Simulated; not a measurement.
# NaYC: what a guessed cell relaxes into

Where does this trial cell of NaYC go when cell and atoms are let free?

Method: DFT PBE, scalar-relativistic, plane waves, PAW.

### 1 Starting point

It takes space group P4/mmm (No. 123, tetragonal). The conventional cell has a = 3.455 Å, b = 3.455 Å, c = 3.191 Å, α = 90.00°, β = 90.00°, γ = 90.00°. Na (site symmetry 4/mmm) is surrounded by 4 Y at 2.44 Å. Y (site symmetry 4/mmm) is surrounded by 2 C at 1.60 Å. C (site symmetry 4/mmm) is surrounded by 2 Y at 1.60 Å.

Coordinates:

```
CELL_PARAMETERS angstrom
3.45500 0.00000 0.00000
0.00000 3.45500 0.00000
0.00000 0.00000 3.19101
ATOMIC_POSITIONS crystal
Na 0.50000 0.50000 0.00000
Y 0.00000 0.00000 0.00000
C 0.00000 0.00000 0.50000
```

A structure generator made this guess: random cell by space group and Wyckoff sites (P4/mmm, No. 123). The dimensions are guesses.

### 2 The guess as it stands, on a coarse mesh

input.yaml

```yaml
crystal:
  lattice:
    - [3.45499683, 0.0, 0.0]
    - [0.0, 3.45499683, 0.0]
    - [0.0, 0.0, 3.19101409]
  atoms:
    - { symbol: Na, position: [0.5, 0.5, 0.0] }
    - { symbol: "Y", position: [0.0, 0.0, 0.0] }
    - { symbol: C, position: [0.0, 0.0, 0.5] }
basis:
  ecutwfc: 420
kpoints:
  mp_grid: { grid: [6, 6, 6] }
hamiltonian:
  xc: pbe
scf:
  occupations: { method: gaussian, width: 0.1 }
  lower_state_search: "off"
output:
  forces: true
  stress: true
  eigenvalues: true
```

Run with:

```console
$ dft run input.yaml --threads 1 --pin off --max-ram 2048MiB --backend cpu --events-out ev --progress --plain --runs-dir out
```

What it wrote, cut to the lines that bear on the results:

```text
Warning: RAYON_NUM_THREADS=1 ignored (pool sized by the plan → 1); use --threads N
[...]
Pseudopotentials: kind: paw
Pseudopotential: Na, paw, valence charge 9, recommended cutoff 420 eV (normal), Na.paw
Pseudopotential: Y, paw, valence charge 11, recommended cutoff 420 eV (normal), Y.paw
Pseudopotential: C, paw, valence charge 4, recommended cutoff 420 eV (normal), C.paw
Functional definition: PBE
[...]
Crystal: 3 atoms, lattice volume = 38.091 Å³
Basis set: ecut = 420 eV, 735 PW (Γ), exchange–correlation on 48×48×48 points (8 copies of the dense FFT grid, shifted against one another)
Bands: 16, of which v1, the nominal top of the filled ones, is band 12 counted from 1 (11 counted from 0)
Symmetry: 16 space group operations
Space group: P4/mmm (ITA 123), of the structure as read, at distance tolerance 3.4e-5 Å
k-points: 40 of 216
[...]
SCF iter   1: F=—  HF=-5572.440966 eV  |F-HF|=—  |Δ(HF+E_count)|=         —  Δρ=5.26e-2  dr2=1.20e0  ethr=1.77e-3  ⟨swp⟩=5.0  Hψ=3476  notcnv=0
[...]
SCF iter   7: F=-5572.120803 eV  HF=-5572.120803 eV  |F-HF|=2.53e-9  |Δ(HF+E_count)|=   5.06e-9  Δρ=4.64e-6  dr2=5.07e-9  ethr=4.17e-10  ⟨swp⟩=5.3  Hψ=2513  notcnv=0
the search or the solves at the SCF's close seem to have found levels that the self-consistency loop had missed (the run counts 1). By its estimate they hold under 1e-12 electrons; where the run keeps them, the occupations were computed again with them
[...]
SCF converged after 7 iterations
Free energy (F): -5572.120803 eV
[...]
E sigma→0 (E₀):  -5572.118754 eV
Entropy (-TS):   -0.004098 eV (-1.366 meV/atom)
Fermi energy:    13.292457 eV
[...]
--- Forces (eV/Å), atoms counted from 1 ---
  atom   1  Na     0.00000000     0.00000000     0.00000000
  atom   2  Y     -0.00000000     0.00000000     0.00000000
  atom   3  C      0.00000000     0.00000000     0.00000000
[...]
--- Stress (GPa, compression-positive) ---
       54.174887       0.000000       0.000000
        0.000000      54.174887       0.000000
        0.000000       0.000000     204.758470
  P = ⅓ Tr σ = 104.3694 GPa (1043.694 kbar)
--- Band table (eV; the first three rows and the last of 40) ---
  k-point 0: bands = ["-41.2185", "-29.0190", "-13.3970", "-13.3970", "-12.9595", "-11.6818", "-8.5997", "-8.5997", "2.5344", "9.4768", "11.6856", "13.0028", "13.0028", "16.6425", "17.1089", "17.1089"]
[...]
```

It took 2.2 s on 1 thread of Intel Xeon Platinum 8259CL at 2.50GHz (Skylake/Cascade Lake), shared host; peak memory 0.38 GiB.

The probe gives pressure 104.4 GPa, largest force 0.00 eV/Å, gap on this mesh none (metal). A guess like this is first relaxed loosely on the coarse mesh.

### 3 A loose first relaxation

Edit input.yaml of step 2 so:

```diff
@@ -22 +22,6 @@
   eigenvalues: true
+relax:
+  adjacent_minimum: "off"
+  f_tol: 0.04
+  max_steps: 70
+  cell: { stress_tol: 0.4 }
```

Run with:

```console
$ dft run input.yaml --threads 1 --pin off --max-ram 2048MiB --backend cpu --events-out ev --progress --plain --runs-dir out
```

What it wrote:

```text
Warning: RAYON_NUM_THREADS=1 ignored (pool sized by the plan → 1); use --threads N
Engine: dft, x86_64-unknown-linux-gnu
[... 5 set-up lines as earlier in the session ...]
  parameter kappa = 0.804
  parameter beta = 0.06672455060314922
  exchange = pbe_x(kappa = kappa, mu = beta*pi^2/3)
  correlation = pbe_c(beta = beta)
Crystal: 3 atoms, lattice volume = 38.091 Å³
Basis set: ecut = 420 eV, 735 PW (Γ), exchange–correlation on 48×48×48 points (8 copies of the dense FFT grid, shifted against one another)
Bands: 16, of which v1, the nominal top of the filled ones, is band 12 counted from 1 (11 counted from 0)
[... 2 set-up lines as earlier in the session ...]
k-points: 40 of 216
Non-local potential: Na, projectors of the file, l = 0: 3, l = 1: 2, l = 2: 1
Non-local potential: Y, projectors of the file, l = 0: 3, l = 1: 2, l = 2: 2, l = 3: 1
Non-local potential: C, projectors of the file, l = 0: 2, l = 1: 2, l = 2: 1
PAW form: soft (Blöchl's): semilocal exchange-correlation on the pseudo side does not see the compensation charge
PAW one-centre angular grid: Na, 110 points (default); XC on 64 Gauss nodes
PAW one-centre angular grid: Y, 590 points (default); XC on 64 Gauss nodes
PAW one-centre angular grid: C, 110 points (default); XC on 64 Gauss nodes
Initial density: superposition of atomic densities (neutral atoms: chi_scale 0, normalization atom), corrected by the library's trained network
Initial wavefunctions: pseudopotential atomic-orbital guess
Functional: x = pbe(κ = 0.804, μ = 0.2195149727645171), c = pbe(β = 0.06672455060314922)
SCF iter   1: F=—  HF=-5572.440967 eV  |F-HF|=—  |Δ(HF+E_count)|=         —  Δρ=5.26e-2  dr2=1.20e0  ethr=1.77e-3  ⟨swp⟩=5.0  Hψ=3484  notcnv=0
preconditioner: auto → none  [insulator: Δε(μ)=0.200 eV  Ē_g=20.097 eV  σ=0.100 eV  W_gap=0.78  n_scr=6 (ndim 8)  ℏωp=26.9 eV  f_vac=0.006  D(μ)=0.70/eV (n_scr^D=4)  ε∞_Penn≈2.8]
SCF iter   2: F=—  HF=-5572.134615 eV  |F-HF|=—  |Δ(HF+E_count)|=   3.06e-1  Δρ=1.72e-2  dr2=1.10e-1  ethr=1.77e-3  ⟨swp⟩=2.0  Hψ=1279  notcnv=0  defer=1
SCF iter   3: F=—  HF=-5572.119724 eV  |F-HF|=—  |Δ(HF+E_count)|=   1.49e-2  Δρ=2.83e-3  dr2=2.01e-3  ethr=4.58e-4  ⟨swp⟩=2.0  Hψ=949  notcnv=0  defer=1
SCF iter   4: F=—  HF=-5572.120817 eV  |F-HF|=—  |Δ(HF+E_count)|=   1.09e-3  Δρ=5.09e-4  dr2=8.50e-5  ethr=8.36e-6  ⟨swp⟩=2.0  Hψ=929  notcnv=0  defer=1
SCF iter   5: F=—  HF=-5572.120799 eV  |F-HF|=—  |Δ(HF+E_count)|=   1.81e-5  Δρ=1.21e-4  dr2=3.74e-6  ethr=3.54e-7  ⟨swp⟩=2.4  Hψ=1017  notcnv=0  defer=1
SCF iter   6: F=—  HF=-5572.120803 eV  |F-HF|=—  |Δ(HF+E_count)|=   4.89e-6  Δρ=1.73e-5  dr2=1.37e-7  ethr=1.56e-8  ⟨swp⟩=2.4  Hψ=964  notcnv=0  defer=1
SCF iter   7: F=-5572.120803 eV  HF=-5572.120803 eV  |F-HF|=2.55e-9  |Δ(HF+E_count)|=   5.09e-9  Δρ=4.56e-6  dr2=4.64e-9  ethr=4.17e-10  ⟨swp⟩=5.2  Hψ=2453  notcnv=0
the search or the solves at the SCF's close seem to have found levels that the self-consistency loop had missed (the run counts 1). By its estimate they hold under 1e-12 electrons; where the run keeps them, the occupations were computed again with them
SCF 1 converged in 7 iterations: F = -5572.120803 eV  dr2 = 4.64e-9
relax step   1: F+E_penalty+E_count = -5572.12080345 eV  Δ(F+E_penalty+E_count) = +0.000e0 eV  max|allowed force component| = 2.958e-31 eV/Å  Δτ_max = 0.0000 Å  P = +104.369 GPa  Ω = 38.091 Å³  (7 SCF iters, dr2 threshold 1.00e-7 eV, accepted)
Crystal: 3 atoms, lattice volume = 41.551 Å³
Basis set: ecut = 420 eV, 783 PW (Γ), exchange–correlation on 48×48×48 points (8 copies of the dense FFT grid, shifted against one another)
Initial density: handed on by an earlier stage of this run
Initial wavefunctions: those handed on with the density
SCF iter   1: F=—  HF=-5574.766562 eV  |F-HF|=—  |Δ(HF+E_count)|=         —  Δρ=3.61e-2  dr2=7.95e-1  ethr=3.10e-3  ⟨swp⟩=6.5  Hψ=3112  notcnv=0
preconditioner: auto → none  [metal: Δε(μ)=0.076 eV  Ē_g=6.927 eV  σ=0.100 eV  W_gap=0.40  n_scr=6 (ndim 8)  ℏωp=16.3 eV  f_vac=0.000  D(μ)=1.11/eV (n_scr^D=6)]
SCF iter   2: F=—  HF=-5574.716299 eV  |F-HF|=—  |Δ(HF+E_count)|=   5.03e-2  Δρ=3.17e-2  dr2=6.32e-1  ethr=3.10e-3  ⟨swp⟩=2.0  Hψ=1287  notcnv=0  defer=3
SCF iter   3: F=—  HF=-5574.573651 eV  |F-HF|=—  |Δ(HF+E_count)|=   1.43e-1  Δρ=4.50e-3  dr2=4.78e-3  ethr=2.63e-3  ⟨swp⟩=2.0  Hψ=1063  notcnv=0  defer=3
SCF iter   4: F=—  HF=-5574.573511 eV  |F-HF|=—  |Δ(HF+E_count)|=   1.39e-4  Δρ=2.33e-3  dr2=2.49e-3  ethr=1.99e-5  ⟨swp⟩=2.2  Hψ=1064  notcnv=0  defer=2
SCF iter   5: F=—  HF=-5574.572840 eV  |F-HF|=—  |Δ(HF+E_count)|=   6.71e-4  Δρ=1.01e-3  dr2=4.24e-4  ethr=1.04e-5  ⟨swp⟩=2.0  Hψ=741  notcnv=0  defer=2
SCF iter   6: F=—  HF=-5574.572700 eV  |F-HF|=—  |Δ(HF+E_count)|=   1.40e-4  Δρ=9.84e-5  dr2=3.55e-6  ethr=1.76e-6  ⟨swp⟩=2.0  Hψ=799  notcnv=0  defer=2
SCF iter   7: F=—  HF=-5574.572688 eV  |F-HF|=—  |Δ(HF+E_count)|=   1.19e-5  Δρ=9.31e-6  dr2=1.22e-8  ethr=1.25e-9  ⟨swp⟩=4.5  Hψ=3289  notcnv=0
SCF iter   8: F=-5574.572688 eV  HF=-5574.572688 eV  |F-HF|=1.38e-9  |Δ(HF+E_count)|=   6.50e-9  Δρ=2.49e-6  dr2=1.30e-9  ethr=5.07e-11  ⟨swp⟩=1.3  Hψ=1931  notcnv=0
SCF 2 converged in 8 iterations: F = -5574.572688 eV  dr2 = 1.30e-9
relax step   2: F+E_penalty+E_count = -5574.57268819 eV  Δ(F+E_penalty+E_count) = -2.452e0 eV  max|allowed force component| = 1.252e-29 eV/Å  Δτ_max = 0.0000 Å  P = +75.511 GPa  Ω = 41.551 Å³  energy of the carried Pulay correction = -2.947e-3 eV  (8 SCF iters, dr2 threshold 3.00e-7 eV, accepted)
Crystal: 3 atoms, lattice volume = 45.753 Å³
Basis set: ecut = 420 eV, 891 PW (Γ), exchange–correlation on 48×48×48 points (8 copies of the dense FFT grid, shifted against one another)
iter 1 solved again at ethr=2.52e-3 eV; its pass at ethr=3.10e-3 eV (dr2=6.06e-1 eV) is discarded
SCF iter   1: F=—  HF=-5576.626082 eV  |F-HF|=—  |Δ(HF+E_count)|=         —  Δρ=2.95e-2  dr2=6.15e-1  ethr=2.52e-3  ⟨swp⟩=1.0  Hψ=4041  notcnv=0
preconditioner: auto → none  [metal: Δε(μ)=0.068 eV  Ē_g=6.460 eV  σ=0.100 eV  W_gap=0.35  n_scr=6 (ndim 8)  ℏωp=15.5 eV  f_vac=0.000  D(μ)=1.60/eV (n_scr^D=18)]
SCF iter   2: F=—  HF=-5576.508577 eV  |F-HF|=—  |Δ(HF+E_count)|=   1.18e-1  Δρ=5.50e-3  dr2=1.52e-2  ethr=2.52e-3  ⟨swp⟩=2.0  Hψ=941  notcnv=0
SCF iter   3: F=—  HF=-5576.505330 eV  |F-HF|=—  |Δ(HF+E_count)|=   3.25e-3  Δρ=2.30e-3  dr2=2.28e-3  ethr=6.33e-5  ⟨swp⟩=1.3  Hψ=845  notcnv=0
SCF iter   4: F=—  HF=-5576.505095 eV  |F-HF|=—  |Δ(HF+E_count)|=   2.35e-4  Δρ=2.87e-4  dr2=2.52e-5  ethr=9.51e-6  ⟨swp⟩=2.5  Hψ=969  notcnv=0
SCF iter   5: F=—  HF=-5576.505179 eV  |F-HF|=—  |Δ(HF+E_count)|=   8.48e-5  Δρ=8.26e-5  dr2=1.90e-6  ethr=1.05e-7  ⟨swp⟩=2.4  Hψ=1002  notcnv=0
SCF iter   6: F=-5576.505181 eV  HF=-5576.505181 eV  |F-HF|=2.13e-8  |Δ(HF+E_count)|=   1.20e-6  Δρ=1.08e-5  dr2=2.90e-8  ethr=1.25e-9  ⟨swp⟩=6.1  Hψ=2972  notcnv=0
SCF 3 converged in 6 iterations: F = -5576.505181 eV  dr2 = 2.90e-8
relax step   3: F+E_penalty+E_count = -5576.50518070 eV  Δ(F+E_penalty+E_count) = -1.932e0 eV  max|allowed force component| = 1.696e-29 eV/Å  Δτ_max = 0.0000 Å  P = +54.430 GPa  Ω = 45.753 Å³  energy of the carried Pulay correction = -6.273e-3 eV  (6 SCF iters, dr2 threshold 3.00e-7 eV, accepted)
[... from here on, the SCF cycles and remarks between the steps are left out ...]
relax step   4: F+E_penalty+E_count = -5578.01410309 eV  Δ(F+E_penalty+E_count) = -1.509e0 eV  max|allowed force component| = 2.496e-29 eV/Å  Δτ_max = 0.0000 Å  P = +40.357 GPa  Ω = 50.544 Å³  energy of the carried Pulay correction = -9.712e-3 eV  (8 SCF iters, dr2 threshold 3.00e-7 eV, accepted)
relax step   5: F+E_penalty+E_count = -5579.30468860 eV  Δ(F+E_penalty+E_count) = -1.291e0 eV  max|allowed force component| = 8.776e-30 eV/Å  Δτ_max = 0.0000 Å  P = +27.139 GPa  Ω = 57.164 Å³  energy of the carried Pulay correction = -1.428e-2 eV  (8 SCF iters, dr2 threshold 3.00e-7 eV, accepted)
relax step   6: F+E_penalty+E_count = -5580.12460518 eV  Δ(F+E_penalty+E_count) = -8.199e-1 eV  max|allowed force component| = 1.203e-29 eV/Å  Δτ_max = 0.0000 Å  P = +15.547 GPa  Ω = 62.940 Å³  energy of the carried Pulay correction = -1.749e-2 eV  (7 SCF iters, dr2 threshold 3.00e-7 eV, accepted)
relax step   7: F+E_penalty+E_count = -5580.59481005 eV  Δ(F+E_penalty+E_count) = -4.702e-1 eV  max|allowed force component| = 4.707e-29 eV/Å  Δτ_max = 0.0000 Å  P = +5.556 GPa  Ω = 70.409 Å³  energy of the carried Pulay correction = -2.151e-2 eV  (7 SCF iters, dr2 threshold 3.00e-7 eV, accepted)
relax step   8: F+E_penalty+E_count = -5580.70882481 eV  Δ(F+E_penalty+E_count) = -1.140e-1 eV  max|allowed force component| = 1.315e-31 eV/Å  Δτ_max = 0.0000 Å  P = -0.237 GPa  Ω = 76.894 Å³  energy of the carried Pulay correction = -2.494e-2 eV  (6 SCF iters, dr2 threshold 3.00e-7 eV, accepted)
relax step   9: F+E_penalty+E_count = -5580.70914055 eV  Δ(F+E_penalty+E_count) = -3.157e-4 eV  max|allowed force component| = 8.546e-31 eV/Å  Δτ_max = 0.0000 Å  P = -0.024 GPa  Ω = 76.784 Å³  energy of the carried Pulay correction = -2.492e-2 eV  (5 SCF iters, dr2 threshold 3.00e-7 eV, accepted)
relax step  10: F+E_penalty+E_count = -5581.30600197 eV  Δ(F+E_penalty+E_count) = -5.969e-1 eV  max|allowed force component| = 4.224e-30 eV/Å  Δτ_max = 0.0000 Å  P = +7.201 GPa  Ω = 76.784 Å³  stress off target by 7.86e0 GPa  SCF on the basis re-selected at this cell (its energy is not comparable with the rows above)  (7 SCF iters)
relax step  11: F+E_penalty+E_count = -5581.55165092 eV  Δ(F+E_penalty+E_count) = -2.456e-1 eV  max|allowed force component| = 4.207e-30 eV/Å  Δτ_max = 0.0000 Å  P = +3.818 GPa  Ω = 84.161 Å³  energy of the carried Pulay correction = -4.329e-3 eV  (5 SCF iters, dr2 threshold 3.00e-7 eV, accepted)
relax step  12: F+E_penalty+E_count = -5581.68154273 eV  Δ(F+E_penalty+E_count) = -1.299e-1 eV  max|allowed force component| = 2.946e-29 eV/Å  Δτ_max = 0.0000 Å  P = +1.574 GPa  Ω = 91.547 Å³  energy of the carried Pulay correction = -1.084e-2 eV  (6 SCF iters, dr2 threshold 3.00e-7 eV, accepted)
relax step  13: F+E_penalty+E_count = -5581.73319160 eV  Δ(F+E_penalty+E_count) = -5.165e-2 eV  max|allowed force component| = 2.118e-29 eV/Å  Δτ_max = 0.0000 Å  P = +0.204 GPa  Ω = 98.703 Å³  energy of the carried Pulay correction = -1.662e-2 eV  (6 SCF iters, dr2 threshold 3.00e-7 eV, accepted)
relax step  14: F+E_penalty+E_count = -5581.73741544 eV  Δ(F+E_penalty+E_count) = -4.224e-3 eV  max|allowed force component| = 1.262e-29 eV/Å  Δτ_max = 0.0000 Å  P = -0.088 GPa  Ω = 102.003 Å³  energy of the carried Pulay correction = -1.906e-2 eV  (5 SCF iters, dr2 threshold 3.00e-7 eV, accepted)
relax step  15: F+E_penalty+E_count = -5581.77893982 eV  Δ(F+E_penalty+E_count) = -4.152e-2 eV  max|allowed force component| = 4.207e-30 eV/Å  Δτ_max = 0.0000 Å  P = +0.312 GPa  Ω = 102.003 Å³  stress off target by 4.73e-1 GPa  SCF on the basis re-selected at this cell (its energy is not comparable with the rows above)  (7 SCF iters)
relax step  16: F+E_penalty+E_count = -5581.78311601 eV  Δ(F+E_penalty+E_count) = -4.176e-3 eV  max|allowed force component| = 1.699e-29 eV/Å  Δτ_max = 0.0000 Å  P = +0.088 GPa  Ω = 104.838 Å³  energy of the carried Pulay correction = -9.935e-4 eV  (5 SCF iters, dr2 threshold 3.00e-7 eV, accepted)
iter 1 solved again at ethr=3.02e-8 eV; its pass at ethr=3.10e-3 eV (dr2=7.26e-6 eV) is discarded
SCF iter   1: F=—  HF=-5581.782738 eV  |F-HF|=—  |Δ(HF+E_count)|=         —  Δρ=2.14e-4  dr2=3.30e-6  ethr=3.02e-8  ⟨swp⟩=3.4  Hψ=5177  notcnv=0
preconditioner: auto → LDOS  [metal: Δε(μ)=0.019 eV  Ē_g=4.679 eV  σ=0.100 eV  W_gap=0.11  n_scr=18 (ndim 8)  ℏωp=10.3 eV  f_vac=0.017  D(μ)=1.60/eV (n_scr^D=6)  β→1.0]
SCF iter   2: F=—  HF=-5581.784138 eV  |F-HF|=—  |Δ(HF+E_count)|=   1.40e-3  Δρ=2.09e-5  dr2=1.03e-6  ethr=1.38e-8  ⟨swp⟩=2.0  Hψ=1048  notcnv=0
SCF iter   3: F=—  HF=-5581.784137 eV  |F-HF|=—  |Δ(HF+E_count)|=   1.17e-6  Δρ=7.74e-6  dr2=8.14e-8  ethr=4.30e-9  ⟨swp⟩=2.0  Hψ=733  notcnv=0
SCF iter   4: F=-5581.784138 eV  HF=-5581.784138 eV  |F-HF|=2.51e-10  |Δ(HF+E_count)|=   1.09e-6  Δρ=7.09e-7  dr2=4.72e-10  ethr=8.00e-12  ⟨swp⟩=3.9  Hψ=2615  notcnv=0
SCF 17 converged in 4 iterations: F = -5581.784138 eV  dr2 = 4.72e-10
relax step  17: F+E_penalty+E_count = -5581.78413796 eV  Δ(F+E_penalty+E_count) = -1.022e-3 eV  max|allowed force component| = 3.376e-29 eV/Å  Δτ_max = 0.0000 Å  P = +0.089 GPa  Ω = 104.838 Å³  stress off target by 1.22e-1 GPa  SCF on the basis re-selected at this cell (its energy is not comparable with the rows above)  (4 SCF iters)
basis re-selected at this cell: Δ(F+E_penalty+E_count) = -1.022e-3 eV, ΔP = +0.001 GPa vs the last step (what re-selecting the basis moved, of the pressure what is left beyond the Pulay correction that the steps carried, after the strain that the cell walked since its last selection, with what the two solves' SCF thresholds leave and, on support functions, any second-order correction that the steps lacked; it is no measure of the basis error at this ecutwfc). This SCF's stress stands 1.22e-1 GPa from its target on what of the cell is left free (relax.cell.stress_tol is 4.00e-1 GPa) and its largest allowed force component is 3.38e-29 eV/Å (relax.f_tol is 4.00e-2 eV/Å): within both
SCF converged after 4 iterations
Free energy (F): -5581.784138 eV
Harris-Foulkes:  -5581.784138 eV  (|F-HF|=2.51e-10)
Internal energy: -5581.776121 eV  (E = F + TS)
E sigma→0 (E₀):  -5581.780129 eV
Entropy (-TS):   -0.008017 eV (-2.672 meV/atom)
Fermi energy:    2.880905 eV
--- Per-component energies (eV) ---
  E_band       = -431.931174
  E_kinetic    = 508.020441
  E_local      = -2534.932764  (includes V_loc(G=0)·N_el)
  E_nonlocal   = 193.907269
  E_hartree    = 902.066846
  E_xc         = -257.203613
  E_vxc        = -304.398595  (∫ρ·V_xc dr)
  E_paw        = -3186.845067  (= ΣΔE_a)
  E_vpaw       = -98.661095  (= ΣTr[D̂ρ^β])
  E_aug_tail   = -0.000025  (compensation charges beyond the density's cutoff)
  E_ewald      = -1206.789208
  E_smearing   = -0.008017  (= −TS)
  E_closure    = -0.000000  (closes the sum)
  Σ components = -5581.784138   (vs F -5581.784138, Δ=0.00e0)
--- Forces (eV/Å), atoms counted from 1 ---
  atom   1  Na     0.00000000     0.00000000     0.00000000
  atom   2  Y     -0.00000000    -0.00000000     0.00000000
  atom   3  C      0.00000000    -0.00000000     0.00000000
  max |Σ_I F_I| component: 5.02e-29 eV/Å
--- Stress (GPa, compression-positive) ---
        0.122393       0.000000       0.000000
        0.000000       0.122393       0.000000
        0.000000       0.000000       0.021861
  P = ⅓ Tr σ = 0.0889 GPa (0.889 kbar)
--- Band table (eV; the first three rows and the last of 40) ---
  k-point 0: bands = ["-50.3486", "-39.4849", "-22.2778", "-22.2778", "-22.2437", "-19.6585", "-19.6585", "-19.5668", "-6.2326", "0.9375", "2.8840", "2.8840", "3.7451", "4.7051", "5.1882", "5.8893"]
  k-point 1: bands = ["-50.3486", "-39.4843", "-22.2777", "-22.2777", "-22.2448", "-19.6555", "-19.6555", "-19.6028", "-5.8413", "1.1040", "2.3887", "2.3887", "3.4834", "3.8507", "5.2375", "6.5991"]
  k-point 2: bands = ["-50.3485", "-39.4832", "-22.2775", "-22.2775", "-22.2469", "-19.6733", "-19.6496", "-19.6496", "-4.8377", "1.3114", "1.5240", "1.7259", "1.7259", "4.0890", "5.3408", "5.5776"]
  k-point 39: bands = ["-50.3485", "-39.4823", "-22.2783", "-22.2783", "-22.2479", "-19.7063", "-19.6531", "-19.6531", "-4.0043", "0.1610", "1.0943", "1.0943", "3.6238", "5.0512", "5.0512", "5.4105"]
--- Relaxed structure (14 steps of the walk, 14 accepted, 3 SCFs on fresh bases) ---
  F+E_penalty+E_count = -5581.78413796 eV   max|allowed force component| = 3.376e-29 eV/Å   (the final SCF, on the basis selected at the relaxed cell)
  cell:  # Å, volume = 104.8382 Å³
    - [4.994452927672462, -4.350803577097917e-33, 0.0]
    - [-4.350803577097917e-33, 4.994452927672462, 0.0]
    - [0.0, 0.0, 4.202848552469213]
  atoms:
    - { symbol: Na, position: [0.5, 0.5, 0.0] }
    - { symbol: Y, position: [1.2808760712193458e-34, 3.726428250617597e-35, 0.0] }
    - { symbol: C, position: [1.0479136311655187e-33, 3.6264005642993574e-35, 0.49999999999999994] }
```

Wall time 44 s (1 thread of Intel Xeon Platinum 8259CL at 2.50GHz (Skylake/Cascade Lake), shared host); peak memory 0.45 GiB.

The steps of the relaxation:

```
step  energy from step 1 (eV/cell)  largest force component (eV/Å)  pressure (GPa)  volume (Å³)
   1                        0.0000                          0.0000          104.37        38.09
   2                       -2.4519                          0.0000           75.51        41.55
   3                       -4.3844                          0.0000           54.43        45.75
   4                       -5.8933                          0.0000           40.36        50.54
   5                       -7.1839                          0.0000           27.14        57.16
   6                       -8.0038                          0.0000           15.55        62.94
   7                       -8.4740                          0.0000            5.56        70.41
   8                       -8.5880                          0.0000           -0.24        76.89
   9                       -8.5883                          0.0000           -0.02        76.78
  10                       -9.1852                          0.0000            7.20        76.78
  11                       -9.4308                          0.0000            3.82        84.16
  12                       -9.5607                          0.0000            1.57        91.55
  13                       -9.6124                          0.0000            0.20        98.70
  14                       -9.6166                          0.0000           -0.09       102.00
  15                       -9.6581                          0.0000            0.31       102.00
  16                       -9.6623                          0.0000            0.09       104.84
  17                       -9.6633                          0.0000            0.09       104.84
```

Step 1 is the start. Steps 10, 15, 17 each repeat the geometry before them on a plane-wave basis chosen anew, so the energy can jump there without any move.

|  | before | after | change |
| --- | --- | --- | --- |
| a (Å) | 3.455 | 4.994 | +44.6 % |
| b (Å) | 3.455 | 4.994 | +44.6 % |
| c (Å) | 3.191 | 4.203 | +31.7 % |
| volume (Å³/atom) | 12.70 | 34.95 | +175.2 % |
| shortest distance (Å) | 1.596 | 2.101 | +31.7 % |
| space group (0.01 Å) | P4/mmm | P4/mmm | same |

Forces and stress were held to the start's 16 operations: a distortion of lower symmetry was not tested.

(Part 1 of 2 ends here.)
